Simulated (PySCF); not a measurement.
# C2F5I: NMR shieldings, spin-spin couplings, relativistic core levels

Aim: compute the NMR shieldings, spin-spin couplings, relativistic core levels of C2F5I (`FC(F)(F)C(F)(F)I`).

Computed with PySCF 2.14.0 and routines of our own; the level stands in each step. Atoms count from 0.

### 1 The system as given

8 atoms, charge 0, multiplicity 1; geometry from: GFN2-xTB.

### 2 Geometry optimisation at PBE0-D3(BJ)/def2-SVP

Job settings and geometry (Å):

```
{"job": {"xc": "PBE0", "basis": "def2-SVP", "d3": "d3bj", "grid": 1, "maxiter": 30, "shake": 0.01, "kind": "geom"}, "charge": 0, "multiplicity": 1}
F     -1.659740     0.503880     0.545890
C     -0.772150    -0.052890    -0.232860
F     -1.086960    -1.342360    -0.337130
F     -0.819950     0.490580    -1.447790
C      0.649270     0.131670     0.335430
F      0.707160    -0.379430     1.570780
F      0.933440     1.438860     0.456720
I      2.104070    -0.809450    -0.943500
```

On the command line:

```bash
> OMP_NUM_THREADS=2 python heavy_run.py task.json out
```

This one command runs all jobs of the session in turn.

Output:

```text
step   0  E = -872.14172343  max force = 0.016794
step   1  E = -872.14234547  max force = 0.022585
step   2  E = -872.14321483  max force = 0.007853
step   3  E = -872.14335736  max force = 0.001718
step   4  E = -872.14339498  max force = 0.001017
step   5  E = -872.14341891  max force = 0.001918
step   6  E = -872.14343367  max force = 0.001451
step   7  E = -872.14343978  max force = 0.000612
step   8  E = -872.14343972  max force = 0.000168
optimisation converged
```

It took 50 s on 2 threads of Arm Neoverse V1, shared host; peak memory 0.54 GiB.

Step by step:

```tsv
step	energy from step 0 (eV)	largest force component (eV/Å)
0	0.0000	0.8636
1	-0.0169	1.1614
2	-0.0406	0.4038
3	-0.0445	0.0883
4	-0.0455	0.0523
5	-0.0461	0.0986
6	-0.0465	0.0746
7	-0.0467	0.0315
8	-0.0467	0.0086
```

Distances of close pairs at the start and the end, largest changes first:

```tsv
bond	before (Å)	after (Å)	change (Å)
F0–C1	1.305	1.326	+0.021
C4–F6	1.343	1.328	-0.015
C4–I7	2.154	2.167	+0.013
C4–F5	1.338	1.328	-0.010
C1–F3	1.332	1.322	-0.010
C1–F2	1.331	1.322	-0.009
C1–C4	1.542	1.546	+0.004
```

The final coordinates are the input of the step that follows.

```tsv
at the end point	value
point group (found at 0.08 Å tolerance)	Cs
rotational constants (GHz, main isotopes)	2.192, 0.779, 0.720
dipole moment (D)	0.74
```

### 3 NMR shieldings: PBE0/pcJ-2 I:dyall-v3z (triple-zeta basis), spin–orbit

Job settings and geometry (Å):

```
{"job": {"kind": "hnmr", "xc": "PBE0", "basis": {"default": "pcJ-2", "I": "dyall-v3z"}, "rel": "so"}, "charge": 0, "multiplicity": 1}
F     -1.530065     0.578550     0.781235
C     -0.766373    -0.244599     0.075487
F     -0.751770    -1.425965     0.669019
F     -1.276773    -0.367580    -1.137881
C      0.660473     0.345240     0.002118
F      1.108786     0.512549     1.240760
F      0.592759     1.528738    -0.596133
I      2.010428    -0.949501    -1.091098
```

With the program's defaults for keys left out, this is: PBE0/pcJ-2 I:dyall-v3z GIAO NMR shielding, X2C with spin-orbit coupling, screened-nuclear two-electron part, Gaussian nuclei, gas phase.

Output:

```text
spin-free SCF
coarse grid: 44888 points
cycle   1  E = -7690.7189199812  dE =  1.222e+00  |g| = 1.223e+00  |ddm| = 2.582e+00
cycle   2  E = -7690.2489371883  dE =  4.700e-01  |g| = 2.134e+00  |ddm| = 1.329e+00
cycle   3  E = -7690.9576803093  dE = -7.087e-01  |g| = 9.926e-02  |ddm| = 8.952e-01
cycle   4  E = -7690.9579706949  dE = -2.904e-04  |g| = 9.014e-02  |ddm| = 1.314e-01
cycle   5  E = -7690.9598622727  dE = -1.892e-03  |g| = 1.228e-02  |ddm| = 6.956e-02
cycle   6  E = -7690.9598861446  dE = -2.387e-05  |g| = 2.799e-03  |ddm| = 9.020e-03
cycle   7  E = -7690.9598870747  dE = -9.301e-07  |g| = 8.055e-04  |ddm| = 1.942e-03
final grid: 94480 points
cycle   8  E = -7690.9600395785  dE = -5.876e-05  |g| = 3.379e-02  |ddm| = 1.926e-03
cycle   9  E = -7690.9600393754  dE =  2.031e-07  |g| = 1.612e-03  |ddm| = 1.190e-03
cycle  10  E = -7690.9600389131  dE =  4.624e-07  |g| = 2.386e-03  |ddm| = 1.794e-03
cycle  11  E = -7690.9600397386  dE = -8.255e-07  |g| = 8.489e-05  |ddm| = 1.106e-03
cycle  12  E = -7690.9600397398  dE = -1.253e-09  |g| = 1.579e-05  |ddm| = 5.084e-05
converged SCF energy = -7690.9600397398
two-component SCF
cycle   1  E = -7690.0270349787  dE = -7.690e+03  |FDS-SDF| = 1.250e+02
cycle   2  E = -7692.1979249846  dE = -2.171e+00  |FDS-SDF| = 3.995e-01
cycle   3  E = -7692.1989057769  dE = -9.808e-04  |FDS-SDF| = 1.583e-02
cycle   4  E = -7692.1989982706  dE = -9.249e-05  |FDS-SDF| = 8.385e-03
cycle   5  E = -7692.1990145806  dE = -1.631e-05  |FDS-SDF| = 2.795e-03
cycle   6  E = -7692.1990234049  dE = -8.824e-06  |FDS-SDF| = 1.231e-03
cycle   7  E = -7692.1990243510  dE = -9.462e-07  |FDS-SDF| = 5.410e-04
cycle   8  E = -7692.1990244475  dE = -9.644e-08  |FDS-SDF| = 1.126e-04
cycle   9  E = -7692.1990244502  dE = -2.759e-09  |FDS-SDF| = 4.619e-05
converged, E = -7692.1990244502

Field gradients (au) and densities at the nuclei (bohr^-3)
atom        Vxx        Vyy        Vzz        centre      nuclear mean
  0 F     -1.3971    -1.4126     2.8097        452.772        452.750
  1 C      0.1716     0.1762    -0.3478        126.507        126.502
  2 F     -1.3897    -1.4134     2.8031        452.767        452.745
  3 F     -1.3945    -1.4082     2.8027        452.767        452.745
  4 C      0.0289     0.2705    -0.2994        126.600        126.595
  5 F     -1.3943    -1.4700     2.8643        452.802        452.780
  6 F     -1.3970    -1.4668     2.8638        452.802        452.780
  7 I     -6.5161    -6.6526    13.1687     248946.729     238992.909
without picture change
  7 I                           14.3107                    540924.617

Core orbital energies (eV)
atom   shell        mean    spread
  7 I  1s       -33019.523   0.000
  7 I  2s        -5126.891   0.000
  7 I  3s        -1045.912   0.000
  7 I  4s         -188.382   0.000
  7 I  5s          -20.143   0.000
  7 I  2p1/2     -4806.774   0.000
  7 I  2p3/2     -4508.527   0.038
  7 I  3p1/2      -913.412   0.000
  7 I  3p3/2      -856.699   0.106
  7 I  4p1/2      -141.570   0.000
  7 I  4p3/2      -130.474   0.234
  7 I  3d3/2      -623.966   0.107
  7 I  3d5/2      -612.201   0.139
  7 I  4d3/2       -54.774   0.290
  7 I  4d5/2       -53.013   0.387

Shielding tensors (ppm)
atom      isotropic    diamagn.    paramagn.     s11        s22        s33       span
  0 F       285.07      465.64     -180.57     210.24     289.97     355.00     144.76
  1 C        60.64      239.39     -178.74      48.67      64.80      68.45      19.78
  2 F       269.52      466.02     -196.50     200.51     266.58     341.48     140.97
  3 F       270.88      465.95     -195.08     201.67     268.19     342.77     141.10
  4 C        88.28      239.23     -150.95      56.75      95.46     112.63      55.88
  5 F       246.96      465.52     -218.56     149.98     283.83     307.07     157.10
  6 F       246.96      465.50     -218.54     149.83     283.72     307.32     157.49
  7 I      4287.62     5076.15     -788.53    3044.97    3572.96    6244.91    3199.94
```

It took 17 min on 2 threads of Arm Neoverse V1, shared host; peak memory 3.4 GiB.

Key values:

```tsv
quantity	value
energy from spin-orbit coupling	-1.2390 Eh
```

### 4 Spin-spin couplings: PBE0/pcJ-2 I:dyall-v3z (triple-zeta basis), spin–orbit

The job, as its differences from that of step 3:

```diff
@@ -1,2 +1,2 @@
-{"job": {"kind": "hnmr", "xc": "PBE0", "basis": {"default": "pcJ-2", "I": "dyall-v3z"}, "rel": "so"}, "charge": 0, "multiplicity": 1}
+{"job": {"kind": "hj", "xc": "PBE0", "basis": {"default": "pcJ-2", "I": "dyall-v3z"}, "rel": "so", "atoms": [7]}, "charge": 0, "multiplicity": 1}
 F     -1.530065     0.578550     0.781235
```

With the program's defaults for keys left out, this is: PBE0/pcJ-2 I:dyall-v3z indirect spin-spin coupling, X2C with spin-orbit coupling, screened-nuclear two-electron part, Gaussian nuclei, gas phase.

Output:

```text
spin-free SCF
coarse grid: 44888 points
cycle   1  E = -7690.7189199812  dE =  1.222e+00  |g| = 1.223e+00  |ddm| = 2.582e+00
cycle   2  E = -7690.2489371883  dE =  4.700e-01  |g| = 2.134e+00  |ddm| = 1.329e+00
cycle   3  E = -7690.9576803093  dE = -7.087e-01  |g| = 9.926e-02  |ddm| = 8.952e-01
cycle   4  E = -7690.9579706949  dE = -2.904e-04  |g| = 9.014e-02  |ddm| = 1.314e-01
cycle   5  E = -7690.9598622727  dE = -1.892e-03  |g| = 1.228e-02  |ddm| = 6.956e-02
cycle   6  E = -7690.9598861446  dE = -2.387e-05  |g| = 2.799e-03  |ddm| = 9.020e-03
cycle   7  E = -7690.9598870747  dE = -9.301e-07  |g| = 8.055e-04  |ddm| = 1.942e-03
final grid: 94480 points
cycle   8  E = -7690.9600395785  dE = -5.876e-05  |g| = 3.379e-02  |ddm| = 1.926e-03
cycle   9  E = -7690.9600393754  dE =  2.031e-07  |g| = 1.612e-03  |ddm| = 1.190e-03
cycle  10  E = -7690.9600389131  dE =  4.624e-07  |g| = 2.386e-03  |ddm| = 1.794e-03
cycle  11  E = -7690.9600397386  dE = -8.255e-07  |g| = 8.489e-05  |ddm| = 1.106e-03
cycle  12  E = -7690.9600397398  dE = -1.253e-09  |g| = 1.579e-05  |ddm| = 5.084e-05
converged SCF energy = -7690.9600397398
two-component SCF
cycle   1  E = -7690.0270349787  dE = -7.690e+03  |FDS-SDF| = 1.250e+02
cycle   2  E = -7692.1979249846  dE = -2.171e+00  |FDS-SDF| = 3.995e-01
cycle   3  E = -7692.1989057769  dE = -9.808e-04  |FDS-SDF| = 1.583e-02
cycle   4  E = -7692.1989982706  dE = -9.249e-05  |FDS-SDF| = 8.385e-03
cycle   5  E = -7692.1990145806  dE = -1.631e-05  |FDS-SDF| = 2.795e-03
cycle   6  E = -7692.1990234049  dE = -8.824e-06  |FDS-SDF| = 1.231e-03
cycle   7  E = -7692.1990243510  dE = -9.462e-07  |FDS-SDF| = 5.410e-04
cycle   8  E = -7692.1990244475  dE = -9.644e-08  |FDS-SDF| = 1.126e-04
cycle   9  E = -7692.1990244502  dE = -2.759e-09  |FDS-SDF| = 4.619e-05
converged, E = -7692.1990244502

Indirect spin-spin couplings
  i        j     bonds      J/Hz   K/1e19 T2/J   anisotropy/Hz
  7 127I    0  19F    3       38.86       17.06       -29.5
  7 127I    1  13C    2        6.85       11.26        49.7
  7 127I    2  19F    3       -4.45       -1.95        66.5
  7 127I    3  19F    3       -3.50       -1.53        59.0
  7 127I    4  13C    1     -273.20     -448.87       137.1
  7 127I    5  19F    2      -43.41      -19.06      -386.2
  7 127I    6  19F    2      -43.49      -19.09      -385.3
```

It took 13 min on 2 threads of Arm Neoverse V1, shared host; peak memory 2.9 GiB.

Key values:

```tsv
quantity	value
energy from spin-orbit coupling	-1.2390 Eh
```

### 5 Relativistic core levels: PBE0/pcJ-2 I:dyall-v3z (triple-zeta basis), spin–orbit

The job, as its differences from that of step 4:

```diff
@@ -1,2 +1,2 @@
-{"job": {"kind": "hj", "xc": "PBE0", "basis": {"default": "pcJ-2", "I": "dyall-v3z"}, "rel": "so", "atoms": [7]}, "charge": 0, "multiplicity": 1}
+{"job": {"kind": "hxps", "xc": "PBE0", "basis": {"default": "pcJ-2", "I": "dyall-v3z"}, "rel": "so", "holes": [[7, "3d"], [7, "4d"]]}, "charge": 0, "multiplicity": 1}
 F     -1.530065     0.578550     0.781235
```

Level: PBE0/pcJ-2 I:dyall-v3z core ionisation, delta-SCF with one localised hole, X2C with spin-orbit coupling, screened-nuclear two-electron part, Gaussian nuclei, gas phase.

Output:

```text
spin-free SCF
coarse grid: 44888 points
cycle   1  E = -7690.7189199812  dE =  1.222e+00  |g| = 1.223e+00  |ddm| = 2.582e+00
cycle   2  E = -7690.2489371883  dE =  4.700e-01  |g| = 2.134e+00  |ddm| = 1.329e+00
cycle   3  E = -7690.9576803093  dE = -7.087e-01  |g| = 9.926e-02  |ddm| = 8.952e-01
cycle   4  E = -7690.9579706949  dE = -2.904e-04  |g| = 9.014e-02  |ddm| = 1.314e-01
cycle   5  E = -7690.9598622727  dE = -1.892e-03  |g| = 1.228e-02  |ddm| = 6.956e-02
cycle   6  E = -7690.9598861446  dE = -2.387e-05  |g| = 2.799e-03  |ddm| = 9.020e-03
cycle   7  E = -7690.9598870747  dE = -9.301e-07  |g| = 8.055e-04  |ddm| = 1.942e-03
final grid: 94480 points
cycle   8  E = -7690.9600395785  dE = -5.876e-05  |g| = 3.379e-02  |ddm| = 1.926e-03
cycle   9  E = -7690.9600393754  dE =  2.031e-07  |g| = 1.612e-03  |ddm| = 1.190e-03
cycle  10  E = -7690.9600389131  dE =  4.624e-07  |g| = 2.386e-03  |ddm| = 1.794e-03
cycle  11  E = -7690.9600397386  dE = -8.255e-07  |g| = 8.489e-05  |ddm| = 1.106e-03
cycle  12  E = -7690.9600397398  dE = -1.253e-09  |g| = 1.579e-05  |ddm| = 5.084e-05
converged SCF energy = -7690.9600397398
two-component SCF
cycle   1  E = -7690.0270349787  dE = -7.690e+03  |FDS-SDF| = 1.250e+02
cycle   2  E = -7692.1979249846  dE = -2.171e+00  |FDS-SDF| = 3.995e-01
cycle   3  E = -7692.1989057769  dE = -9.808e-04  |FDS-SDF| = 1.583e-02
cycle   4  E = -7692.1989982706  dE = -9.249e-05  |FDS-SDF| = 8.385e-03
cycle   5  E = -7692.1990145806  dE = -1.631e-05  |FDS-SDF| = 2.795e-03
cycle   6  E = -7692.1990234049  dE = -8.824e-06  |FDS-SDF| = 1.231e-03
cycle   7  E = -7692.1990243510  dE = -9.462e-07  |FDS-SDF| = 5.410e-04
cycle   8  E = -7692.1990244475  dE = -9.644e-08  |FDS-SDF| = 1.126e-04
cycle   9  E = -7692.1990244502  dE = -2.759e-09  |FDS-SDF| = 4.619e-05
converged, E = -7692.1990244502

Field gradients (au) and densities at the nuclei (bohr^-3)
atom        Vxx        Vyy        Vzz        centre      nuclear mean
  0 F     -1.3971    -1.4126     2.8097        452.772        452.750
  1 C      0.1716     0.1762    -0.3478        126.507        126.502
  2 F     -1.3897    -1.4134     2.8031        452.767        452.745
  3 F     -1.3945    -1.4082     2.8027        452.767        452.745
  4 C      0.0289     0.2705    -0.2994        126.600        126.595
  5 F     -1.3943    -1.4700     2.8643        452.802        452.780
  6 F     -1.3970    -1.4668     2.8638        452.802        452.780
  7 I     -6.5161    -6.6526    13.1687     248946.729     238992.909
without picture change
  7 I                           14.3107                    540924.617

Core orbital energies (eV)
atom   shell        mean    spread
  7 I  1s       -33019.523   0.000
  7 I  2s        -5126.891   0.000
  7 I  3s        -1045.912   0.000
  7 I  4s         -188.382   0.000
  7 I  5s          -20.143   0.000
  7 I  2p1/2     -4806.774   0.000
  7 I  2p3/2     -4508.527   0.038
  7 I  3p1/2      -913.412   0.000
  7 I  3p3/2      -856.699   0.106
  7 I  4p1/2      -141.570   0.000
  7 I  4p3/2      -130.474   0.234
  7 I  3d3/2      -623.966   0.107
  7 I  3d5/2      -612.201   0.139
  7 I  4d3/2       -54.774   0.290
  7 I  4d5/2       -53.013   0.387

hole in 3d5/2 of atom 7
cycle   1  E = -7668.5436982360  dE = -7.669e+03  |FDS-SDF| = 4.794e+00
cycle   2  E = -7668.7980742375  dE = -2.544e-01  |FDS-SDF| = 3.494e+00
cycle   3  E = -7669.2377463049  dE = -4.397e-01  |FDS-SDF| = 2.105e-01
cycle   4  E = -7669.2406465744  dE = -2.900e-03  |FDS-SDF| = 1.517e-01
cycle   5  E = -7669.2440862331  dE = -3.440e-03  |FDS-SDF| = 2.021e-02
cycle   6  E = -7669.2441295029  dE = -4.327e-05  |FDS-SDF| = 5.877e-03
cycle   7  E = -7669.2441359472  dE = -6.444e-06  |FDS-SDF| = 1.508e-03
cycle   8  E = -7669.2441363914  dE = -4.442e-07  |FDS-SDF| = 5.515e-04
cycle   9  E = -7669.2441364504  dE = -5.908e-08  |FDS-SDF| = 1.655e-04
converged, E = -7669.2441364504
hole in 4d5/2 of atom 7
cycle   1  E = -7689.8905362233  dE = -7.690e+03  |FDS-SDF| = 1.268e+00
cycle   2  E = -7689.9796064802  dE = -8.907e-02  |FDS-SDF| = 1.271e+00
cycle   3  E = -7690.0984679546  dE = -1.189e-01  |FDS-SDF| = 1.278e-01
cycle   4  E = -7690.1001943438  dE = -1.726e-03  |FDS-SDF| = 5.914e-02
cycle   5  E = -7690.1006731692  dE = -4.788e-04  |FDS-SDF| = 1.201e-02
cycle   6  E = -7690.1006927834  dE = -1.961e-05  |FDS-SDF| = 4.392e-03
cycle   7  E = -7690.1006972151  dE = -4.432e-06  |FDS-SDF| = 1.044e-03
cycle   8  E = -7690.1006977536  dE = -5.385e-07  |FDS-SDF| = 5.603e-04
cycle   9  E = -7690.1006978927  dE = -1.391e-07  |FDS-SDF| = 2.182e-04
cycle  10  E = -7690.1006979423  dE = -4.955e-08  |FDS-SDF| = 1.026e-04
converged, E = -7690.1006979423

Core binding energies (eV)
atom   line    delta-SCF   -orbital   splitting
  7 I  3d5/2     624.625     612.20    11.765
  7 I  4d5/2      57.098      53.01     1.761
```

Run time: 14 min. Hardware: 2 threads of Arm Neoverse V1, shared host; peak memory 3.3 GiB.

In short:

```tsv
quantity	value
energy from spin-orbit coupling	-1.2390 Eh
```

### 6 Outcome

| quantity | value |
| --- | --- |
| point group | Cs |
| rotational constants (main isotopes) | 2.19, 0.78, 0.72 GHz |
| energy from spin-orbit coupling (step 3, PBE0/pcJ-2 I:dyall-v3z (triple-zeta basis), spin–orbit) | -1.2390 Eh |
| shieldings (step 3, PBE0/pcJ-2 I:dyall-v3z (triple-zeta basis), spin–orbit) | F0 285.1, C1 60.6, F2 269.5, F3 270.9, C4 88.3, F5 247.0, F6 247.0, I7 4287.6 ppm |
| energy from spin-orbit coupling (step 4, PBE0/pcJ-2 I:dyall-v3z (triple-zeta basis), spin–orbit) | -1.2390 Eh |
| largest reduced coupling (step 4, PBE0/pcJ-2 I:dyall-v3z (triple-zeta basis), spin–orbit) | I7–C4: J = -273.2 Hz, K = -449·10¹⁹ T²/J |
| I7 3d5/2 binding energy (step 5, PBE0/pcJ-2 I:dyall-v3z (triple-zeta basis), spin–orbit) | 624.6 eV, 3d3/2 636.4 eV |
| I7 4d5/2 binding energy (step 5, PBE0/pcJ-2 I:dyall-v3z (triple-zeta basis), spin–orbit) | 57.1 eV, 4d3/2 58.9 eV |
| energy from spin-orbit coupling (step 5, PBE0/pcJ-2 I:dyall-v3z (triple-zeta basis), spin–orbit) | -1.2390 Eh |

Over 8 steps the energy fell by 0.047 eV; of the close pairs, F0–C1 changed most, 1.305 to 1.326 Å. No frequency check was run at this level, so the end point may be a saddle. In step 3, I7 has the widest tensor, 3200 ppm.
